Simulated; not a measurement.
# GeSe3N: relaxing cell and atoms

Aim: in GeSe3N, a borrowed structure type, volume estimated, relax cell and atoms, then read levels, charges and fields where it ends.

All numbers below are computed with an electronic-structure code (DFT, r2SCAN, no spin polarisation, plane waves, PAW).

## (1) The cell

Cell: a = 6.423 Å, b = 6.404 Å, c = 4.776 Å, α = 90.16°, β = 89.93°, γ = 90.05°. First neighbours, in Å of the first eight atoms: Se1: 2 N at 2.28 to 2.35, 2 Ge at 2.87 to 3.03, 1 Se at 3.02; Se2: 2 N at 2.22 to 2.28, 2 Ge at 2.97 to 3.19, 1 Se at 3.04; Se3: 2 N at 2.36, 3 Ge at 2.98 to 3.28, 3 Se at 3.04 to 3.24; Se4: 2 N at 2.32 to 2.46, 3 Ge at 2.87 to 3.19, 1 Se at 3.05; Ge5: 10 Se at 2.87 to 3.43; Ge6: 10 Se at 2.87 to 3.35; Se7: 2 N at 2.32 to 2.46, 4 Se at 3.04 to 3.16, 4 Ge at 3.16 to 3.27; Se8: 2 N at 2.29 to 2.49, 2 Se at 3.02 to 3.04, 2 Ge at 3.03 to 3.08.

As a file:

```
CELL_PARAMETERS angstrom
6.42250 -0.00286 0.00404
-0.00286 6.40372 -0.00872
0.00302 -0.00651 4.77550
ATOMIC_POSITIONS crystal
Se 0.19078 0.69687 0.06614
Se 0.69784 0.79332 0.93482
Se 0.79308 0.29197 0.06804
Se 0.27824 0.18946 0.93939
Ge 0.01623 0.49121 0.54488
Ge 0.48660 0.00958 0.46514
Se 0.98287 0.99926 0.50888
Se 0.48559 0.49117 0.47377
N 0.98511 0.98231 0.99418
N 0.49661 0.50275 0.99535
```

The first density is read from a saved solution for the starting cell.

## (2) The relaxation

Input file input.yaml:

```yaml
crystal:
  lattice:
    - [6.42250371, -0.00285935, 0.00404195]
    - [-0.00285935, 6.40372264, -0.00871555]
    - [0.00301677, -0.00650577, 4.7755016]
  atoms:
    - { symbol: Se, position: [0.190783, 0.696868, 0.066136] }
    - { symbol: Se, position: [0.697843, 0.793319, 0.934819] }
    - { symbol: Se, position: [0.793084, 0.291971, 0.068039] }
    - { symbol: Se, position: [0.27824, 0.189464, 0.939385] }
    - { symbol: Ge, position: [0.016232, 0.491207, 0.54488] }
    - { symbol: Ge, position: [0.486596, 0.009584, 0.465139] }
    - { symbol: Se, position: [0.982866, 0.999263, 0.508881] }
    - { symbol: Se, position: [0.48559, 0.491171, 0.473774] }
    - { symbol: "N", position: [0.985115, 0.98231, 0.994178] }
    - { symbol: "N", position: [0.496614, 0.502751, 0.995347] }
kpoints:
  mp_grid: { grid: [3, 3, 4], shift: [0.0, 0.0, 0.0] }
magnetization:
  spin_polarized: false
scf:
  occupations: { method: gaussian, width: 0.0115 }
  lower_state_search: "off"
hamiltonian:
  pseudopotentials: { kind: paw }
  xc: r2scan
basis:
  ecutwfc: 500
  fft_grid_basis: typed
relax:
  max_steps: 60
  cell: { p_target: 0.0 }
  f_tol: 0.03
output:
  forces: true
  stress: true
  eigenvalues: true
  populations: true
  elf: true
  write_potential: true
  volumetric_format: npy
  dos:
    e_range: [-12, 8]
    de: 0.05
    projected: { site_lists: { Ge: [Ge], "N": ["N"], Se: [Se] } }
  bader: false
checkpoint:
  read: saved_state
```

Command:

```console
$ dft run input.yaml --threads 2 --pin off --max-ram 2560MiB --backend cpu --events-out ev --progress --plain --runs-dir out
```

The program printed:

```text
Warning: RAYON_NUM_THREADS=2 ignored (pool sized by the plan → 2); use --threads N
Engine: dft, x86_64-unknown-linux-gnu
Pseudopotentials: kind: paw
Pseudopotential: Se, paw, valence charge 16, recommended cutoff 500 eV (meta_gga), Se.paw
Pseudopotential: Ge, paw, valence charge 14, recommended cutoff 500 eV (meta_gga), Ge.paw
Pseudopotential: N, paw, valence charge 5, recommended cutoff 500 eV (meta_gga), N.paw
Functional definition: r2SCAN
  parameter k0 = 0.174
  parameter k1 = 0.065
  parameter a1 = 4.9479
  exchange = r2scan_x(k0 = k0, k1 = k1, a1 = a1)
  correlation = r2scan_c
Crystal: 10 atoms, lattice volume = 196.406 Å³
Basis set: ecut = 500 eV, 4971 PW (Γ), exchange–correlation on 192×192×144 points (64 copies of the dense FFT grid, shifted against one another)
Bands: 81, of which v1, the nominal top of the filled ones, is band 67 counted from 1 (66 counted from 0)
Symmetry: 1 space group operations
Space group: P1 (ITA 1), of the structure as read, at distance tolerance 5.8e-5 Å
k-points: 19 of 36 (time reversal used)
Non-local potential: Se, projectors of the file, l = 0: 2, l = 1: 2, l = 2: 3, l = 3: 1
Non-local potential: Ge, projectors of the file, l = 0: 2, l = 1: 2, l = 2: 3, l = 3: 1
Non-local potential: N, projectors of the file, l = 0: 2, l = 1: 2, l = 2: 1
PAW form: soft (Blöchl's): semilocal exchange-correlation on the pseudo side does not see the compensation charge
PAW frozen core: Se, regenerated for the run's functional (the file was generated under x = pbe(κ = 0.804, μ = 0.2195149727645171), c = pbe(β = 0.06672455060314922))
PAW frozen core: Ge, regenerated for the run's functional (the file was generated under x = pbe(κ = 0.804, μ = 0.2195149727645171), c = pbe(β = 0.06672455060314922))
PAW frozen core: N, regenerated for the run's functional (the file was generated under x = pbe(κ = 0.804, μ = 0.2195149727645171), c = pbe(β = 0.06672455060314922))
PAW one-centre angular grid: Se, 590 points (default); XC on 160 Gauss nodes
PAW one-centre angular grid: Ge, 590 points (default); XC on 160 Gauss nodes
PAW one-centre angular grid: N, 302 points (default); XC on 160 Gauss nodes
Initial density: read from a saved state, or passed on in memory by an earlier SCF of this step, an earlier step, the calling program or the single point that the run made first
Initial wavefunctions: pseudopotential atomic-orbital guess
Functional: x = r2scan, c = r2scan; τ floored in thin density (d = 2e-4 eV/Å³)
iter 1 solved again at ethr=6.37e-7 eV; its pass at ethr=3.10e-3 eV (dr2=8.53e-4 eV) is discarded
SCF iter   1: F=-42233.775003 eV  HF=-42233.769181 eV  |F-HF|=5.82e-3  |Δ(HF+E_count)|=         —  Δρ=8.78e-4  dr2=8.73e-4  dr2_τ=5.98e-4  ethr=6.37e-7  ⟨swp⟩=3.4  Hψ=8467  notcnv=0
preconditioner: auto → Resta (q_TF=auto, 2.560 Å⁻¹)  ε∞=5.2  [insulator: Δε(μ)=0.019 eV  Ē_g=9.466 eV  σ=0.011 eV  W_gap=0.61  n_scr=58 (ndim 8)  ℏωp=19.5 eV  f_vac=0.004  D(μ)=9.84/eV (n_scr^D=88)  ε∞_Penn≈5.2]
SCF iter   2: F=-42233.775392 eV  HF=-42233.775122 eV  |F-HF|=2.70e-4  |Δ(HF+E_count)|=   5.94e-3  Δρ=5.49e-4  dr2=4.09e-4  dr2_τ=8.07e-5  ethr=6.37e-7  ⟨swp⟩=2.0  Hψ=2394  notcnv=0
SCF iter   3: F=-42233.775573 eV  HF=-42233.775405 eV  |F-HF|=1.68e-4  |Δ(HF+E_count)|=   2.83e-4  Δρ=3.18e-4  dr2=1.24e-4  dr2_τ=2.17e-5  ethr=3.05e-7  ⟨swp⟩=2.0  Hψ=2031  notcnv=0
SCF iter   4: F=-42233.775612 eV  HF=-42233.775591 eV  |F-HF|=2.05e-5  |Δ(HF+E_count)|=   1.86e-4  Δρ=1.51e-4  dr2=3.89e-5  dr2_τ=3.37e-6  ethr=9.25e-8  ⟨swp⟩=2.0  Hψ=1985  notcnv=0
SCF iter   5: F=-42233.775718 eV  HF=-42233.775716 eV  |F-HF|=2.21e-6  |Δ(HF+E_count)|=   1.25e-4  Δρ=4.30e-5  dr2=4.00e-6  dr2_τ=2.55e-7  ethr=2.90e-8  ⟨swp⟩=2.0  Hψ=1958  notcnv=0
SCF iter   6: F=-42233.775720 eV  HF=-42233.775720 eV  |F-HF|=3.23e-8  |Δ(HF+E_count)|=   3.24e-6  Δρ=2.11e-5  dr2=1.05e-6  dr2_τ=7.09e-8  ethr=2.98e-9  ⟨swp⟩=2.0  Hψ=2010  notcnv=0
SCF iter   7: F=-42233.775720 eV  HF=-42233.775720 eV  |F-HF|=2.80e-8  |Δ(HF+E_count)|=   5.50e-7  Δρ=6.27e-6  dr2=9.62e-8  dr2_τ=8.18e-9  ethr=7.46e-11  ⟨swp⟩=6.0  Hψ=9195  notcnv=0
SCF 1 converged in 7 iterations: F = -42233.775720 eV  dr2 = 9.62e-8
relax step   1: F+E_penalty+E_count = -42233.77572010 eV  Δ(F+E_penalty+E_count) = +0.000e0 eV  max|allowed force component| = 8.700e-1 eV/Å  Δτ_max = 0.0000 Å  P = -5.030 GPa  Ω = 196.406 Å³  (7 SCF iters, dr2 threshold 1.00e-7 eV, accepted)
Crystal: 10 atoms, lattice volume = 177.730 Å³
Basis set: ecut = 500 eV, 4497 PW (Γ), exchange–correlation on 192×192×144 points (64 copies of the dense FFT grid, shifted against one another)
Initial density: handed on by an earlier stage of this run
Initial wavefunctions: those handed on with the density
iter 1 solved again at ethr=2.62e-4 eV; its pass at ethr=3.10e-3 eV (dr2=3.52e-1 eV) is discarded
SCF iter   1: F=-42234.138379 eV  HF=-42234.162206 eV  |F-HF|=2.38e-2  |Δ(HF+E_count)|=         —  Δρ=1.27e-2  dr2=3.51e-1  dr2_τ=6.90e-1  ethr=2.62e-4  ⟨swp⟩=2.0  Hψ=6662  notcnv=0
preconditioner: auto → Kerker (q_TF=auto, 2.603 Å⁻¹)  [metal: Δε(μ)=0.005 eV  Ē_g=10.112 eV  σ=0.011 eV  W_gap=0.25  n_scr=46 (ndim 8)  ℏωp=20.5 eV  f_vac=0.001  D(μ)=16.21/eV (n_scr^D=190)]
SCF iter   2: F=-42234.306151 eV  HF=-42234.356920 eV  |F-HF|=5.08e-2  |Δ(HF+E_count)|=   1.95e-1  Δρ=6.60e-3  dr2=1.02e-1  dr2_τ=5.30e-3  ethr=2.62e-4  ⟨swp⟩=2.3  Hψ=2399  notcnv=0
SCF iter   3: F=-42234.336851 eV  HF=-42234.352235 eV  |F-HF|=1.54e-2  |Δ(HF+E_count)|=   4.68e-3  Δρ=3.64e-3  dr2=3.16e-2  dr2_τ=2.98e-3  ethr=7.63e-5  ⟨swp⟩=2.1  Hψ=1880  notcnv=0
SCF iter   4: F=-42234.344898 eV  HF=-42234.350029 eV  |F-HF|=5.13e-3  |Δ(HF+E_count)|=   2.21e-3  Δρ=1.32e-3  dr2=7.88e-3  dr2_τ=3.09e-4  ethr=2.36e-5  ⟨swp⟩=2.1  Hψ=2328  notcnv=0
SCF iter   5: F=-42234.348871 eV  HF=-42234.349805 eV  |F-HF|=9.34e-4  |Δ(HF+E_count)|=   2.25e-4  Δρ=7.96e-4  dr2=1.62e-3  dr2_τ=7.95e-5  ethr=5.88e-6  ⟨swp⟩=2.4  Hψ=2447  notcnv=0  defer=57
SCF iter   6: F=-42234.349784 eV  HF=-42234.349830 eV  |F-HF|=4.57e-5  |Δ(HF+E_count)|=   2.56e-5  Δρ=2.82e-4  dr2=2.00e-4  dr2_τ=8.48e-6  ethr=1.21e-6  ⟨swp⟩=2.0  Hψ=2761  notcnv=0  defer=59
SCF iter   7: F=-42234.349926 eV  HF=-42234.349948 eV  |F-HF|=2.24e-5  |Δ(HF+E_count)|=   1.18e-4  Δρ=1.17e-4  dr2=4.45e-5  dr2_τ=1.43e-6  ethr=1.49e-7  ⟨swp⟩=2.0  Hψ=2519  notcnv=0  defer=59
SCF iter   8: F=-42234.349950 eV  HF=-42234.349951 eV  |F-HF|=1.20e-6  |Δ(HF+E_count)|=   2.82e-6  Δρ=4.83e-5  dr2=6.72e-6  dr2_τ=2.07e-7  ethr=3.32e-8  ⟨swp⟩=2.0  Hψ=2309  notcnv=0  defer=59
SCF iter   9: F=-42234.349952 eV  HF=-42234.349952 eV  |F-HF|=2.45e-7  |Δ(HF+E_count)|=   1.08e-6  Δρ=1.97e-5  dr2=1.17e-6  dr2_τ=1.94e-8  ethr=5.02e-9  ⟨swp⟩=2.0  Hψ=2691  notcnv=0  defer=59
SCF iter  10: F=-42234.349952 eV  HF=-42234.349952 eV  |F-HF|=1.36e-7  |Δ(HF+E_count)|=   2.02e-7  Δρ=8.72e-6  dr2=2.34e-7  dr2_τ=1.54e-8  ethr=7.46e-10  ⟨swp⟩=9.6  Hψ=12169  notcnv=0
SCF 2 converged in 10 iterations: F = -42234.349952 eV  dr2 = 2.34e-7
relax step   2: F+E_penalty+E_count = -42234.34995223 eV  Δ(F+E_penalty+E_count) = -5.742e-1 eV  max|allowed force component| = 1.265e0 eV/Å  Δτ_max = 0.1577 Å  P = +1.611 GPa  Ω = 177.730 Å³  energy of the carried Pulay correction = +3.131e-3 eV  (10 SCF iters, dr2 threshold 1.00e-6 eV, accepted)
Crystal: 10 atoms, lattice volume = 168.473 Å³
Basis set: ecut = 500 eV, 4255 PW (Γ), exchange–correlation on 192×192×144 points (64 copies of the dense FFT grid, shifted against one another)
iter 1 solved again at ethr=2.11e-4 eV; its pass at ethr=3.10e-3 eV (dr2=2.82e-1 eV) is discarded
SCF iter   1: F=-42234.882932 eV  HF=-42234.764018 eV  |F-HF|=1.19e-1  |Δ(HF+E_count)|=         —  Δρ=1.52e-2  dr2=2.82e-1  dr2_τ=9.73e-1  ethr=2.11e-4  ⟨swp⟩=2.2  Hψ=6680  notcnv=0
preconditioner: auto → Resta (q_TF=auto, 2.626 Å⁻¹)  ε∞=4.9  [insulator: Δε(μ)=0.015 eV  Ē_g=10.672 eV  σ=0.011 eV  W_gap=0.63  n_scr=46 (ndim 8)  ℏωp=21.0 eV  f_vac=0.000  D(μ)=7.25/eV (n_scr^D=64)  ε∞_Penn≈4.9]
SCF iter   2: F=-42234.993460 eV  HF=-42235.005467 eV  |F-HF|=1.20e-2  |Δ(HF+E_count)|=   2.41e-1  Δρ=8.20e-3  dr2=7.35e-2  dr2_τ=3.51e-3  ethr=2.10e-4  ⟨swp⟩=2.2  Hψ=2398  notcnv=0
SCF iter   3: F=-42234.987056 eV  HF=-42235.012601 eV  |F-HF|=2.55e-2  |Δ(HF+E_count)|=   7.13e-3  Δρ=4.17e-3  dr2=3.83e-2  dr2_τ=3.71e-3  ethr=5.49e-5  ⟨swp⟩=2.0  Hψ=2214  notcnv=0
SCF iter   4: F=-42235.009099 eV  HF=-42235.010792 eV  |F-HF|=1.69e-3  |Δ(HF+E_count)|=   1.81e-3  Δρ=1.33e-3  dr2=4.02e-3  dr2_τ=2.94e-4  ethr=2.86e-5  ⟨swp⟩=2.0  Hψ=2335  notcnv=0  defer=9
SCF iter   5: F=-42235.011076 eV  HF=-42235.011185 eV  |F-HF|=1.09e-4  |Δ(HF+E_count)|=   3.93e-4  Δρ=4.78e-4  dr2=4.84e-4  dr2_τ=2.67e-5  ethr=3.00e-6  ⟨swp⟩=2.8  Hψ=2807  notcnv=0  defer=45
SCF iter   6: F=-42235.011347 eV  HF=-42235.011375 eV  |F-HF|=2.74e-5  |Δ(HF+E_count)|=   1.90e-4  Δρ=2.32e-4  dr2=1.00e-4  dr2_τ=1.07e-5  ethr=3.61e-7  ⟨swp⟩=2.0  Hψ=1990  notcnv=0  defer=45
SCF iter   7: F=-42235.011393 eV  HF=-42235.011396 eV  |F-HF|=3.03e-6  |Δ(HF+E_count)|=   2.09e-5  Δρ=8.39e-5  dr2=1.28e-5  dr2_τ=1.36e-6  ethr=7.48e-8  ⟨swp⟩=2.0  Hψ=2020  notcnv=0  defer=45
SCF iter   8: F=-42235.011399 eV  HF=-42235.011399 eV  |F-HF|=7.77e-7  |Δ(HF+E_count)|=   3.02e-6  Δρ=3.21e-5  dr2=1.57e-6  dr2_τ=8.27e-8  ethr=9.56e-9  ⟨swp⟩=2.0  Hψ=2188  notcnv=0  defer=45
SCF iter   9: F=-42235.011400 eV  HF=-42235.011400 eV  |F-HF|=1.04e-7  |Δ(HF+E_count)|=   1.25e-6  Δρ=1.24e-5  dr2=3.12e-7  dr2_τ=2.49e-8  ethr=7.46e-10  ⟨swp⟩=9.6  Hψ=12995  notcnv=0
SCF 3 converged in 9 iterations: F = -42235.011400 eV  dr2 = 3.12e-7
relax step   3: F+E_penalty+E_count = -42235.01139982 eV  Δ(F+E_penalty+E_count) = -6.614e-1 eV  max|allowed force component| = 1.816e0 eV/Å  Δτ_max = 0.1949 Å  P = +8.196 GPa  Ω = 168.473 Å³  energy of the carried Pulay correction = +4.801e-3 eV  (9 SCF iters, dr2 threshold 1.00e-6 eV, accepted)
[... from here on, the SCF cycles and remarks between the steps are left out ...]
relax step   4: F+E_penalty+E_count = -42236.14067834 eV  Δ(F+E_penalty+E_count) = -1.129e0 eV  max|allowed force component| = 1.687e0 eV/Å  Δτ_max = 0.1947 Å  P = +9.413 GPa  Ω = 172.049 Å³  energy of the carried Pulay correction = +4.146e-3 eV  (9 SCF iters, dr2 threshold 1.00e-6 eV, accepted)
relax step   5: F+E_penalty+E_count = -42237.40553134 eV  Δ(F+E_penalty+E_count) = -1.265e0 eV  max|allowed force component| = 1.240e0 eV/Å  Δτ_max = 0.1983 Å  P = +5.224 GPa  Ω = 185.042 Å³  energy of the carried Pulay correction = +1.868e-3 eV  (8 SCF iters, dr2 threshold 1.00e-6 eV, accepted)
relax step   6: F+E_penalty+E_count = -42238.16941706 eV  Δ(F+E_penalty+E_count) = -7.639e-1 eV  max|allowed force component| = 6.489e-1 eV/Å  Δτ_max = 0.2000 Å  P = +3.011 GPa  Ω = 194.987 Å³  energy of the carried Pulay correction = +2.274e-4 eV  (9 SCF iters, dr2 threshold 1.00e-6 eV, accepted)
relax step   7: F+E_penalty+E_count = -42238.59904787 eV  Δ(F+E_penalty+E_count) = -4.296e-1 eV  max|allowed force component| = 5.606e-1 eV/Å  Δτ_max = 0.1950 Å  P = +1.137 GPa  Ω = 204.439 Å³  energy of the carried Pulay correction = -1.257e-3 eV  (14 SCF iters, dr2 threshold 1.00e-6 eV, accepted)
relax step   8: F+E_penalty+E_count = -42238.96803284 eV  Δ(F+E_penalty+E_count) = -3.690e-1 eV  max|allowed force component| = 6.106e-1 eV/Å  Δτ_max = 0.2000 Å  P = +0.196 GPa  Ω = 209.120 Å³  energy of the carried Pulay correction = -1.966e-3 eV  (9 SCF iters, dr2 threshold 1.00e-6 eV, accepted)
relax step   9: F+E_penalty+E_count = -42239.07210241 eV  Δ(F+E_penalty+E_count) = -1.041e-1 eV  max|allowed force component| = 4.729e-1 eV/Å  Δτ_max = 0.1955 Å  P = +0.250 GPa  Ω = 213.141 Å³  energy of the carried Pulay correction = -2.563e-3 eV  (12 SCF iters, dr2 threshold 1.00e-6 eV, accepted)
relax step  10: F+E_penalty+E_count = -42239.19754934 eV  Δ(F+E_penalty+E_count) = -1.254e-1 eV  max|allowed force component| = 4.399e-1 eV/Å  Δτ_max = 0.2000 Å  P = +0.204 GPa  Ω = 216.120 Å³  energy of the carried Pulay correction = -2.997e-3 eV  (14 SCF iters, dr2 threshold 1.00e-6 eV, accepted)
relax step  11: F+E_penalty+E_count = -42239.31440236 eV  Δ(F+E_penalty+E_count) = -1.169e-1 eV  max|allowed force component| = 3.139e-1 eV/Å  Δτ_max = 0.1419 Å  P = -0.337 GPa  Ω = 220.137 Å³  energy of the carried Pulay correction = -3.573e-3 eV  (9 SCF iters, dr2 threshold 1.00e-6 eV, accepted)
relax step  12: F+E_penalty+E_count = -42239.38437726 eV  Δ(F+E_penalty+E_count) = -6.997e-2 eV  max|allowed force component| = 7.619e-1 eV/Å  Δτ_max = 0.1961 Å  P = -0.065 GPa  Ω = 224.835 Å³  energy of the carried Pulay correction = -4.233e-3 eV  (8 SCF iters, dr2 threshold 1.00e-6 eV, accepted)
relax step  13: F+E_penalty+E_count = -42239.43472593 eV  Δ(F+E_penalty+E_count) = -5.035e-2 eV  max|allowed force component| = 2.631e-1 eV/Å  Δτ_max = 0.1080 Å  P = -0.088 GPa  Ω = 226.190 Å³  energy of the carried Pulay correction = -4.421e-3 eV  (8 SCF iters, dr2 threshold 1.00e-6 eV, accepted)
relax step  14: F+E_penalty+E_count = -42239.43299863 eV  Δ(F+E_penalty+E_count) = +1.727e-3 eV  max|allowed force component| = 2.465e-1 eV/Å  Δτ_max = 0.1825 Å  P = -0.005 GPa  Ω = 230.001 Å³  energy of the carried Pulay correction = -4.942e-3 eV  (9 SCF iters, dr2 threshold 1.00e-6 eV, rejected (line search))
relax step  15: F+E_penalty+E_count = -42239.45773315 eV  Δ(F+E_penalty+E_count) = -2.301e-2 eV  max|allowed force component| = 5.549e-2 eV/Å  Δτ_max = 0.0890 Å  P = +0.094 GPa  Ω = 227.978 Å³  energy of the carried Pulay correction = -4.667e-3 eV  (14 SCF iters, accepted)
```

(Continued in part 2 of 2.)

Time and hardware: the run behind this (10 atoms in its input) needed 21 min on 2 threads of Intel Xeon Platinum 8375C (Ice Lake), with a peak memory of 1.1 GiB. The host was shared, so the time is rough. The program was a development build.
